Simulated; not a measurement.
# PtPbS3: what a guessed cell relaxes into, part 2 of 2

Where does this trial cell of PtPbS3 go when cell and atoms are let free?

DFT PBE, scalar-relativistic, plane waves, PAW.

## (4) Final relaxation

The end of the coarse run is made exact in the group found at a tolerance of 0.06 Å and reduced to its primitive cell.

Input file input.yaml:

```yaml
crystal:
  lattice:
    - [4.7855606113, 0.0, 0.0]
    - [0.0, 4.7855606113, 0.0]
    - [0.0, 0.0, 4.7855606113]
  atoms:
    - { symbol: Pt, position: [0.0, 0.0, 0.0] }
    - { symbol: Pb, position: [0.5, 0.5, 0.5] }
    - { symbol: S, position: [0.5, 0.0, 0.0] }
    - { symbol: S, position: [0.0, 0.5, 0.0] }
    - { symbol: S, position: [0.0, 0.0, 0.5] }
basis:
  ecutwfc: 420
kpoints:
  mp_grid: { grid: [8, 8, 8] }
hamiltonian:
  xc: pbe
scf:
  occupations: { method: gaussian, width: 0.1 }
output:
  forces: true
  stress: true
  eigenvalues: true
  write_density: true
  write_potential: true
  elf: true
  volumetric_format: npy
relax:
  adjacent_minimum: "off"
  f_tol: 0.01
  max_steps: 80
  cell: { stress_tol: 0.05 }
```

On the command line:

```console
$ dft run input.yaml --threads 1 --pin off --max-ram 2048MiB --backend cpu --events-out ev --progress --plain --runs-dir out
```

Standard output:

```text
Warning: RAYON_NUM_THREADS=1 ignored (pool sized by the plan → 1); use --threads N
Engine: dft, aarch64-unknown-linux-gnu
Pseudopotentials: kind: paw
Pseudopotential: Pt, paw, valence charge 18, recommended cutoff 420 eV (normal), Pt.paw
Pseudopotential: Pb, paw, valence charge 14, recommended cutoff 420 eV (normal), Pb.paw
Pseudopotential: S, paw, valence charge 6, recommended cutoff 420 eV (normal), S.paw
Functional definition: PBE
  parameter kappa = 0.804
  parameter beta = 0.06672455060314922
  exchange = pbe_x(kappa = kappa, mu = beta*pi^2/3)
  correlation = pbe_c(beta = beta)
Crystal: 5 atoms, lattice volume = 109.597 Å³
Basis set: ecut = 420 eV, 2103 PW (Γ), exchange–correlation on 64×64×64 points (8 copies of the dense FFT grid, shifted against one another)
Bands: 30, of which v1, the nominal top of the filled ones, is band 25 counted from 1 (24 counted from 0)
Symmetry: 48 space group operations
Space group: Pm-3m (ITA 221), of the structure as read, at distance tolerance 4.8e-5 Å
k-points: 35 of 512
Non-local potential: Pt, projectors of the file, l = 0: 3, l = 1: 2, l = 2: 2, l = 3: 1
Non-local potential: Pb, projectors of the file, l = 0: 2, l = 1: 2, l = 2: 2, l = 3: 2
Non-local potential: S, projectors of the file, l = 0: 2, l = 1: 2, l = 2: 2
PAW form: soft (Blöchl's): semilocal exchange-correlation on the pseudo side does not see the compensation charge
PAW one-centre angular grid: Pt, 590 points (default); XC on 64 Gauss nodes
PAW one-centre angular grid: Pb, 590 points (default); XC on 64 Gauss nodes
PAW one-centre angular grid: S, 110 points (default); XC on 64 Gauss nodes
Initial density: superposition of atomic densities (neutral atoms: chi_scale 0, normalization atom), corrected by the library's trained network
Initial wavefunctions: pseudopotential atomic-orbital guess
Functional: x = pbe(κ = 0.804, μ = 0.2195149727645171), c = pbe(β = 0.06672455060314922)
SCF iter   1: F=—  HF=-27135.110772 eV  |F-HF|=—  |Δ(HF+E_count)|=         —  Δρ=1.04e-2  dr2=6.26e-2  ethr=1.77e-3  ⟨swp⟩=6.9  Hψ=4637  notcnv=0
preconditioner: auto → Kerker (q_TF=auto, 2.394 Å⁻¹)  [metal: Δε(μ)=0.038 eV  Ē_g=10.250 eV  σ=0.100 eV  W_gap=0.21  n_scr=26 (ndim 8)  ℏωp=23.0 eV  f_vac=0.000  D(μ)=5.41/eV (n_scr^D=56)]
SCF iter   2: F=—  HF=-27135.099080 eV  |F-HF|=—  |Δ(HF+E_count)|=   1.17e-2  Δρ=5.39e-3  dr2=2.16e-2  ethr=1.25e-4  ⟨swp⟩=1.1  Hψ=1332  notcnv=0
SCF iter   3: F=—  HF=-27135.092741 eV  |F-HF|=—  |Δ(HF+E_count)|=   6.34e-3  Δρ=6.19e-4  dr2=6.06e-4  ethr=4.32e-5  ⟨swp⟩=2.3  Hψ=1428  notcnv=0  defer=3
SCF iter   4: F=—  HF=-27135.092714 eV  |F-HF|=—  |Δ(HF+E_count)|=   2.69e-5  Δρ=1.50e-4  dr2=4.50e-5  ethr=1.21e-6  ⟨swp⟩=2.1  Hψ=1427  notcnv=0  defer=3
SCF iter   5: F=—  HF=-27135.092828 eV  |F-HF|=—  |Δ(HF+E_count)|=   1.14e-4  Δρ=4.64e-5  dr2=3.62e-6  ethr=9.01e-8  ⟨swp⟩=2.4  Hψ=1513  notcnv=0  defer=2
SCF iter   6: F=—  HF=-27135.092830 eV  |F-HF|=—  |Δ(HF+E_count)|=   1.87e-6  Δρ=1.25e-5  dr2=1.80e-7  ethr=7.24e-9  ⟨swp⟩=2.0  Hψ=1482  notcnv=0  defer=2
SCF iter   7: F=-27135.092830 eV  HF=-27135.092830 eV  |F-HF|=5.20e-9  |Δ(HF+E_count)|=   1.95e-7  Δρ=2.66e-6  dr2=7.87e-9  ethr=2.00e-10  ⟨swp⟩=10.0  Hψ=7331  notcnv=0
SCF 1 converged in 7 iterations: F = -27135.092830 eV  dr2 = 7.87e-9
relax step   1: F+E_penalty+E_count = -27135.09283047 eV  Δ(F+E_penalty+E_count) = +0.000e0 eV  max|allowed force component| = 1.133e-28 eV/Å  Δτ_max = 0.0000 Å  P = +0.116 GPa  Ω = 109.597 Å³  (7 SCF iters, dr2 threshold 1.00e-7 eV, accepted)
Crystal: 5 atoms, lattice volume = 109.759 Å³
Basis set: ecut = 420 eV, 2109 PW (Γ), exchange–correlation on 64×64×64 points (8 copies of the dense FFT grid, shifted against one another)
Initial density: handed on by an earlier stage of this run
Initial wavefunctions: those handed on with the density
iter 1 solved again at ethr=9.26e-8 eV; its pass at ethr=3.10e-3 eV (dr2=4.63e-5 eV) is discarded
SCF iter   1: F=—  HF=-27135.092769 eV  |F-HF|=—  |Δ(HF+E_count)|=         —  Δρ=1.58e-4  dr2=5.59e-5  ethr=9.26e-8  ⟨swp⟩=2.1  Hψ=5111  notcnv=0
preconditioner: auto → Kerker (q_TF=auto, 2.393 Å⁻¹)  [metal: Δε(μ)=0.038 eV  Ē_g=10.256 eV  σ=0.100 eV  W_gap=0.21  n_scr=26 (ndim 8)  ℏωp=23.0 eV  f_vac=0.000  D(μ)=6.42/eV (n_scr^D=80)]
SCF iter   2: F=—  HF=-27135.092878 eV  |F-HF|=—  |Δ(HF+E_count)|=   1.09e-4  Δρ=7.15e-5  dr2=1.27e-5  ethr=9.26e-8  ⟨swp⟩=1.0  Hψ=1050  notcnv=0
SCF iter   3: F=—  HF=-27135.092866 eV  |F-HF|=—  |Δ(HF+E_count)|=   1.19e-5  Δρ=1.65e-5  dr2=7.55e-7  ethr=2.54e-8  ⟨swp⟩=1.0  Hψ=1050  notcnv=0
SCF iter   4: F=—  HF=-27135.092866 eV  |F-HF|=—  |Δ(HF+E_count)|=   1.65e-7  Δρ=4.17e-6  dr2=3.61e-8  ethr=1.51e-9  ⟨swp⟩=1.3  Hψ=1207  notcnv=0
iter 5 did not close the SCF: its close was put off for the readings that it lacked (scf_convergence_deferred on its scf_iter line)
SCF iter   5: F=-27135.092866 eV  HF=-27135.092866 eV  |F-HF|=1.98e-9  |Δ(HF+E_count)|=   1.04e-8  Δρ=1.03e-6  dr2=2.79e-9  ethr=7.22e-11  ⟨swp⟩=2.1  Hψ=1485  notcnv=0
SCF iter   6: F=-27135.092866 eV  HF=-27135.092866 eV  |F-HF|=8.37e-11  |Δ(HF+E_count)|=  6.98e-10  Δρ=2.88e-7  dr2=1.31e-10  ethr=5.59e-12  ⟨swp⟩=4.9  Hψ=5553  notcnv=0
SCF 2 converged in 6 iterations: F = -27135.092866 eV  dr2 = 1.31e-10
relax step   2: F+E_penalty+E_count = -27135.09286566 eV  Δ(F+E_penalty+E_count) = -3.519e-5 eV  max|allowed force component| = 1.629e-28 eV/Å  Δτ_max = 0.0000 Å  P = -0.003 GPa  Ω = 109.759 Å³  energy of the carried Pulay correction = -2.157e-5 eV  (6 SCF iters, dr2 threshold 3.35e-8 eV, accepted)
Basis set: ecut = 420 eV, 2109 PW (Γ), exchange–correlation on 72×72×72 points (8 copies of the dense FFT grid, shifted against one another)
Initial wavefunctions: pseudopotential atomic-orbital guess (no wavefunctions were taken with the density)
iter 1 solved again at ethr=1.55e-7 eV; its pass at ethr=3.10e-3 eV (dr2=7.74e-5 eV) is discarded
SCF iter   1: F=—  HF=-27135.092693 eV  |F-HF|=—  |Δ(HF+E_count)|=         —  Δρ=8.83e-6  dr2=3.10e-9  ethr=1.55e-7  ⟨swp⟩=3.0  Hψ=7291  notcnv=0
eigensolver tolerance schedule: the retry pair's looser diagonalisation over-reported the residual by 24928.82 of it (diagonalisation noise at an unbounded share of the residual, at the tolerance the schedule requests for it); recorded, not acted on — ethr = c·dr2/N_el stays at c = 1.0e-1
preconditioner: auto → Kerker (q_TF=auto, 2.393 Å⁻¹)  [metal: Δε(μ)=0.038 eV  Ē_g=10.256 eV  σ=0.100 eV  W_gap=0.21  n_scr=26 (ndim 8)  ℏωp=23.0 eV  f_vac=0.000  D(μ)=6.41/eV (n_scr^D=80)]
SCF iter   2: F=—  HF=-27135.092884 eV  |F-HF|=—  |Δ(HF+E_count)|=   1.91e-4  Δρ=4.51e-6  dr2=8.70e-10  ethr=6.21e-12  ⟨swp⟩=3.2  Hψ=2664  notcnv=0
SCF iter   3: F=—  HF=-27135.092884 eV  |F-HF|=—  |Δ(HF+E_count)|=   2.28e-7  Δρ=1.34e-6  dr2=8.16e-11  ethr=1.74e-12  ⟨swp⟩=3.0  Hψ=1934  notcnv=0
iter 4 did not close the SCF: its close was put off for the readings that it lacked (scf_convergence_deferred on its scf_iter line)
SCF iter   4: F=-27135.092884 eV  HF=-27135.092884 eV  |F-HF|=3.27e-11  |Δ(HF+E_count)|=   2.20e-8  Δρ=8.11e-8  dr2=7.59e-12  ethr=1.00e-12  ⟨swp⟩=1.0  Hψ=1050  notcnv=0
iter 5 did not close the SCF: its close was put off for the readings that it lacked (scf_convergence_deferred on its scf_iter line)
SCF iter   5: F=-27135.092884 eV  HF=-27135.092884 eV  |F-HF|=1.46e-11  |Δ(HF+E_count)|=  2.18e-11  Δρ=2.60e-8  dr2=1.49e-12  ethr=1.00e-12  ⟨swp⟩=1.0  Hψ=1050  notcnv=0
iter 6 did not close the SCF: its close was put off for the readings that it lacked (scf_convergence_deferred on its scf_iter line)
SCF iter   6: F=-27135.092884 eV  HF=-27135.092884 eV  |F-HF|=0.00e0  |Δ(HF+E_count)|=  1.46e-11  Δρ=5.78e-9  dr2=6.81e-14  ethr=1.00e-12  ⟨swp⟩=1.0  Hψ=1050  notcnv=0
iter 7 did not close the SCF: its close was put off for the readings that it lacked (scf_convergence_deferred on its scf_iter line)
SCF iter   7: F=-27135.092884 eV  HF=-27135.092884 eV  |F-HF|=7.28e-12  |Δ(HF+E_count)|=  7.28e-12  Δρ=1.29e-9  dr2=2.16e-15  ethr=1.00e-12  ⟨swp⟩=1.0  Hψ=1050  notcnv=0
SCF iter   8: F=-27135.092884 eV  HF=-27135.092884 eV  |F-HF|=3.64e-12  |Δ(HF+E_count)|=  7.28e-12  Δρ=4.39e-10  dr2=2.73e-16  ethr=1.00e-12  ⟨swp⟩=2.1  Hψ=2713  notcnv=0
SCF 3 converged in 8 iterations: F = -27135.092884 eV  dr2 = 2.73e-16
relax step   3: F+E_penalty+E_count = -27135.09288423 eV  Δ(F+E_penalty+E_count) = -1.857e-5 eV  max|allowed force component| = 1.566e-28 eV/Å  Δτ_max = 0.0000 Å  P = -0.003 GPa  Ω = 109.759 Å³  stress off target by 3.22e-3 GPa  SCF on the basis re-selected at this cell (its energy is not comparable with the rows above)  (8 SCF iters)
basis re-selected at this cell: Δ(F+E_penalty+E_count) = -1.857e-5 eV, ΔP = -0.000 GPa vs the last step (what re-selecting the basis moved, of the pressure what is left beyond the Pulay correction that the steps carried, after the strain that the cell walked since its last selection, with what the two solves' SCF thresholds leave and, on support functions, any second-order correction that the steps lacked; it is no measure of the basis error at this ecutwfc). The dense FFT grid was sized anew with the basis: this SCF ran on 36×36×36 points, the steps before it on 32×32×32, so part of this shift can come from that change (see relax.cell in the input reference). This SCF's stress stands 3.22e-3 GPa from its target on what of the cell is left free (relax.cell.stress_tol is 5.00e-2 GPa) and its largest allowed force component is 1.57e-28 eV/Å (relax.f_tol is 1.00e-2 eV/Å): within both
SCF converged after 8 iterations
Free energy (F): -27135.092884 eV
Harris-Foulkes:  -27135.092884 eV  (|F-HF|=3.64e-12)
Internal energy: -27135.060831 eV  (E = F + TS)
E sigma→0 (E₀):  -27135.076858 eV
Entropy (-TS):   -0.032053 eV (-6.411 meV/atom)
Fermi energy:    8.800095 eV
--- Per-component energies (eV) ---
  E_band       = -397.702498
  E_kinetic    = 1240.630617
  E_local      = -4195.592942  (includes V_loc(G=0)·N_el)
  E_nonlocal   = 636.166983
  E_hartree    = 1624.582703
  E_xc         = -771.601767
  E_vxc        = -694.381298  (∫ρ·V_xc dr)
  E_paw        = -21657.877718  (= ΣΔE_a)
  E_vpaw       = -633.691498  (= ΣTr[D̂ρ^β])
  E_aug_tail   = 0.000235  (compensation charges beyond the density's cutoff)
  E_ewald      = -4011.368942
  E_smearing   = -0.032053  (= −TS)
  E_closure    = -0.000000  (closes the sum)
  Σ components = -27135.092884   (vs F -27135.092884, Δ=0.00e0)
--- Forces (eV/Å), atoms counted from 1 ---
  atom   1  Pt    -0.00000000     0.00000000     0.00000000
  atom   2  Pb    -0.00000000    -0.00000000    -0.00000000
  atom   3  S     -0.00000000     0.00000000     0.00000000
  atom   4  S     -0.00000000    -0.00000000    -0.00000000
  atom   5  S     -0.00000000    -0.00000000    -0.00000000
  max |Σ_I F_I| component: 2.27e-28 eV/Å
--- Stress (GPa, compression-positive) ---
       -0.003225       0.000000       0.000000
        0.000000      -0.003225       0.000000
       -0.000000       0.000000      -0.003225
  P = ⅓ Tr σ = -0.0032 GPa (-0.032 kbar)
--- Band table (eV; the first three rows and the last of 35) ---
  k-point 0: bands = ["-89.8015", "-44.0492", "-44.0492", "-44.0492", "-7.9164", "-7.9164", "-7.9018", "-7.9018", "-7.9018", "-4.9464", "-3.1558", "-3.1558", "1.7979", "4.4986", "4.4986", "4.4986", "5.5272", "5.5272", "5.5272", "6.9272", "6.9272", "7.7453", "7.7453", "7.7453", "7.9508", "7.9508", "7.9508", "11.2349", "13.2774", "13.2774"]
  k-point 1: bands = ["-89.8015", "-44.0493", "-44.0492", "-44.0492", "-7.9158", "-7.9146", "-7.9025", "-7.9025", "-7.9017", "-4.8784", "-3.1629", "-3.1541", "1.6850", "4.2440", "4.5110", "4.5110", "5.4585", "5.4585", "5.5290", "6.7856", "6.9284", "7.6712", "7.8418", "7.8418", "7.9907", "7.9907", "8.2733", "11.7303", "12.7348", "13.0368"]
  k-point 2: bands = ["-89.8015", "-44.0495", "-44.0492", "-44.0492", "-7.9142", "-7.9103", "-7.9042", "-7.9042", "-7.9016", "-4.6946", "-3.2005", "-3.1501", "1.4766", "3.5448", "4.5364", "4.5364", "5.3217", "5.3217", "5.5333", "6.9322", "6.9986", "7.5031", "7.9870", "7.9870", "8.1504", "8.1504", "8.5753", "11.7261", "12.5743", "12.5743"]
  k-point 34: bands = ["-89.8015", "-44.0498", "-44.0498", "-44.0498", "-7.9192", "-7.9192", "-7.9192", "-7.8947", "-7.8947", "-3.0742", "-3.0742", "-3.0742", "1.5080", "1.5332", "2.7990", "2.7990", "3.4276", "3.4276", "3.4276", "7.6798", "7.6798", "7.6798", "9.1144", "9.1144", "9.1144", "13.5666", "13.5666", "13.7311", "13.7311", "13.7311"]
--- Relaxed structure (2 steps of the walk, 2 accepted, 1 SCFs on fresh bases) ---
  F+E_penalty+E_count = -27135.09288423 eV   max|allowed force component| = 1.566e-28 eV/Å   (the final SCF, on the basis selected at the relaxed cell)
  cell:  # Å, volume = 109.7587 Å³
    - [4.787914134290314, -8.024708101613482e-36, 2.407412430484045e-35]
    - [-8.024708101613482e-36, 4.787914134290314, -8.024708101613482e-36]
    - [3.209883240645393e-35, -8.024708101613482e-36, 4.787914134290314]
  atoms:
    - { symbol: Pt, position: [-1.256727927116218e-88, -3.520747876853072e-39, 4.978173742155029e-38] }
    - { symbol: Pb, position: [0.49999999999999994, 0.49999999999999994, 0.49999999999999994] }
    - { symbol: S, position: [0.49999999999999994, -6.574791965379101e-38, -9.17032005133834e-39] }
    - { symbol: S, position: [-4.192146309183183e-37, 0.49999999999999994, -9.170320051338174e-39] }
    - { symbol: S, position: [-4.192146309183183e-37, -9.358639123821053e-38, 0.49999999999999994] }
```

Wall time 23 s (1 thread of Arm Neoverse V1, shared host); peak memory 0.43 GiB.

Step by step:

| step | E - E(step 1) (eV/cell) | largest force component (eV/Å) | pressure (GPa) | volume (Å³) |
| --- | --- | --- | --- | --- |
| 1 | 0.0000 | 0.0000 | 0.12 | 109.60 |
| 2 | 0.0000 | 0.0000 | 0.00 | 109.76 |
| 3 | -0.0001 | 0.0000 | 0.00 | 109.76 |

Step 1 is the start. Step 3 repeats the geometry before it on a plane-wave basis chosen anew for that cell, so its energy need not be comparable with the rows above.

|  | before | after | change |
| --- | --- | --- | --- |
| a (Å) | 4.786 | 4.788 | 0.0 % |
| b (Å) | 4.786 | 4.788 | 0.0 % |
| c (Å) | 4.786 | 4.788 | 0.0 % |
| volume (Å³/atom) | 21.92 | 21.95 | +0.1 % |
| shortest distance (Å) | 2.393 | 2.394 | 0.0 % |
| space group (0.01 Å) | Pm-3m | Pm-3m | same |

Forces and stress were held to the start's 48 operations: a distortion of lower symmetry was not tested.

Density in a lattice plane of the grid's cell (edges 4.79 and 4.79 Å, at 1.000 of the third edge), which holds Pt and S.

Values in e/Å³, 12 rows by 12 columns:
```
 8.37  5.95  1.34  0.47  0.72  1.10  0.98  1.10  0.72  0.47  1.34  5.95
 2.00  1.34  0.48  0.25  0.35  0.68  0.88  0.68  0.35  0.25  0.48  1.34
 0.60  0.47  0.25  0.13  0.14  0.22  0.27  0.22  0.14  0.13  0.25  0.47
 0.90  0.72  0.35  0.14  0.07  0.07  0.08  0.07  0.07  0.14  0.35  0.72
 0.85  1.10  0.68  0.22  0.07  0.04  0.03  0.04  0.07  0.22  0.68  1.10
-0.01  0.98  0.88  0.27  0.08  0.03  0.03  0.03  0.08  0.27  0.88  0.98
 0.85  1.10  0.68  0.22  0.07  0.04  0.03  0.04  0.07  0.22  0.68  1.10
 0.90  0.72  0.35  0.14  0.07  0.07  0.08  0.07  0.07  0.14  0.35  0.72
 0.60  0.47  0.25  0.13  0.14  0.22  0.27  0.22  0.14  0.13  0.25  0.47
 2.00  1.34  0.48  0.25  0.35  0.68  0.88  0.68  0.35  0.25  0.48  1.34
 8.37  5.95  1.34  0.47  0.72  1.10  0.98  1.10  0.72  0.47  1.34  5.95
11.96  8.37  2.00  0.60  0.90  0.85 -0.01  0.85  0.90  0.60  2.00  8.37
```
Columns run along the first of these edges and rows up along the second, over one cell in 12 and 12 even steps from the bottom left corner. Atoms in the plane (fractional): Pt at (1.00, 0.00), S at (0.50, 1.00), S at (1.00, 0.50).

ELF in the same plane.

Ten even steps from ' ' (0.01) to '@' (0.89):
```
######**==::--**%%%%++::..::++%%%%**--::==**####
******++--::--++%%%%%%######%%%%%%++--::--++****
========--::::==##%%@@@@@@@@@@%%##==::::--======
::::--::::::..::++##@@@@@@@@@@##++::..::::::--::
==------::......::==##%%%%%%##==::......::------
####**++==::..  ....--++++++--....  ..::==++**##
%%%%%%%%##++--..    ....::....    ..--++##%%%%%%
++**%%@@@@%%**--..              ..--**%%@@@@%%**
  ::**@@@@@@%%++::              ::++%%@@@@@@**::
    ++@@@@@@%%**--..          ..--**%%@@@@@@++  
  ::**@@@@@@%%++::              ::++%%@@@@@@**::
++**%%@@@@%%**--..              ..--**%%@@@@%%**
%%%%%%%%##++--..    ....::....    ..--++##%%%%%%
####**++==::..  ....--++++++--....  ..::==++**##
==------::......::==##%%%%%%##==::......::------
::::--::::::..::++##@@@@@@@@@@##++::..::::::--::
========--::::==##%%@@@@@@@@@@%%##==::::--======
******++--::--++%%%%%%######%%%%%%++--::--++****
######**==::--**%%%%++::..::++%%%%**--::==**####
######++--::==##%%##--      --##%%##==::--++####
```
Columns run along the first of these edges and rows up along the second, over one cell in 24 and 20 even steps from the bottom left corner. Atoms in the plane (fractional): Pt at (1.00, 0.00), S at (0.50, 1.00), S at (1.00, 0.50).

Both are smooth fields of the valence electrons: close to the nuclei they are not physical.

Outside the cores ELF peaks at 0.90 beside S, off the lines to its neighbours, 0.8 Å from S; 0.77 in the shell around S, 0.8 Å from S.

## (5) Variant: dispersion d3bjatm, hubbard.sites [{species: Pt, l: d, u_eff: 6.0}], hubbard.double_counting amf

input.yaml: that of step 4 with these lines changed.

```diff
@@ -17,2 +17,4 @@
   xc: pbe
+  dispersion: d3bjatm
+  hubbard: { sites: [{ species: Pt, l: d, u_eff: 6.0 }], double_counting: amf }
 scf:
@@ -21,8 +23,4 @@
   forces: true
+  eigenvalues: true
   stress: true
-  eigenvalues: true
-  write_density: true
-  write_potential: true
-  elf: true
-  volumetric_format: npy
 relax:
```

On the command line:

```console
$ dft run input.yaml --threads 1 --pin off --max-ram 2048MiB --backend cpu --events-out ev --progress --plain --runs-dir out
```

Standard output (excerpt; [...] marks lines left out):

```text
Warning: RAYON_NUM_THREADS=1 ignored (pool sized by the plan → 1); use --threads N
Pt: projections on atomic orbitals take those of the free atom [Kr 4d10 4f14] 5s2 5p6 5d9 6s1, of charge +0.00 (hamiltonian.pseudopotentials.projection_atoms); the dataset's partial waves leave at most 9.1e-5 of an orbital's norm unspanned inside its sphere
Pb: projections on atomic orbitals take those of the free atom [Xe 4f14] 5d10 6s2 6p2, of charge +0.00 (hamiltonian.pseudopotentials.projection_atoms); the dataset's partial waves leave at most 2.1e-5 of an orbital's norm unspanned inside its sphere
S: projections on atomic orbitals take those of the free atom [Ne] 3s2 3p4, of charge +0.00 (hamiltonian.pseudopotentials.projection_atoms); the dataset's partial waves leave at most 1.6e-7 of an orbital's norm unspanned inside its sphere
[...]
[... 3 set-up lines as earlier in the session ...]
[...]
WARN: dispersion: an atom stands within reach of a switch of its C6 between two reference coordination numbers of its element: through that C6 alone, e_disp changes by 0.025 eV or more while the distances to its neighbours run over a stretch of 0.05 Å that contains this geometry (sites [...]
  atom   5  S     -0.00000000     0.00000000    -0.00000000
[...]
--- Stress (GPa, compression-positive) ---
       -0.000906      -0.000000       0.000000
       -0.000000      -0.000906      -0.000000
        0.000000      -0.000000      -0.000906
  P = ⅓ Tr σ = -0.0009 GPa (-0.009 kbar)
--- Band table (eV; the first three rows and the last of 35) ---
[...]
Occupation matrices written to <dir>
--- Relaxed structure (4 steps of the walk, 4 accepted, 1 SCFs on fresh bases) ---
  F+E_penalty+E_count = -27137.59113341 eV   max|allowed force component| = 1.354e-29 eV/Å   (the final SCF, on the basis selected at the relaxed cell)
  cell:  # Å, volume = 107.4443 Å³
    - [4.75402105469094, -2.693292656604025e-34, -1.3040150665121908e-34]
    - [-1.4093393603458678e-34, 4.75402105469094, 0.0]
    - [-1.3040150665121908e-34, 0.0, 4.75402105469094]
  atoms:
    - { symbol: Pt, position: [1.3079496484487428e-35, -6.9864738333923e-36, -4.6113609401320014e-37] }
    - { symbol: Pb, position: [0.5, 0.5, 0.5] }
    - { symbol: S, position: [0.5, 7.1659500973255884e-37, 4.820968255514913e-37] }
    - { symbol: S, position: [6.372062389898043e-36, 0.5, 4.820968255514905e-37] }
    - { symbol: S, position: [6.372062389907195e-36, 1.1620105550878463e-36, 0.5] }
```

It took 41 s on 1 thread of Arm Neoverse V1, shared host; peak memory 0.5 GiB.

```tsv
run	ending	energy change	pressure (GPa)	gap (eV)	force (eV/Å)	cycles	time
step 4	converged	0	0.0	0.00	0.00	-	23 s
variant	converged	-499.6 meV/atom (U changed: no physical gain or loss) (offset of the dispersion model)	0.0	0.00	0.00	-	41 s
```

Changing the dispersion term and Hubbard U moves the energy by -499.6 meV/atom, and the final volume goes from 109.76 to 107.44 Å³. The U term adds an energy of its own, so the shift says nothing about which run is better.

## (6) Results

What follows sums up all 2 parts. Changes of volume or cell count from the first structure of part 1.

| quantity | value |
| --- | --- |
| symmetry at the end (tolerance 0.05 Å) | space group Pm-3m (No. 221) |
| conventional cell | a = 4.788 Å, b = 4.788 Å, c = 4.788 Å, α = 90.00°, β = 90.00°, γ = 90.00° |
| volume | 21.95 Å³/atom |
| energy over the elements | +0.11 eV/atom |
| gap on the mesh | none (metal) |

In words: The space group Pm-3m (No. 221) is kept, and the volume per atom grows by 6.8 % from the first guess. The formation energy is positive, so the separate elements lie lower. No finished test with a distortion of lower symmetry is shown, so the end may be a saddle point. The runs treat Pb, Pt without spin-orbit coupling.
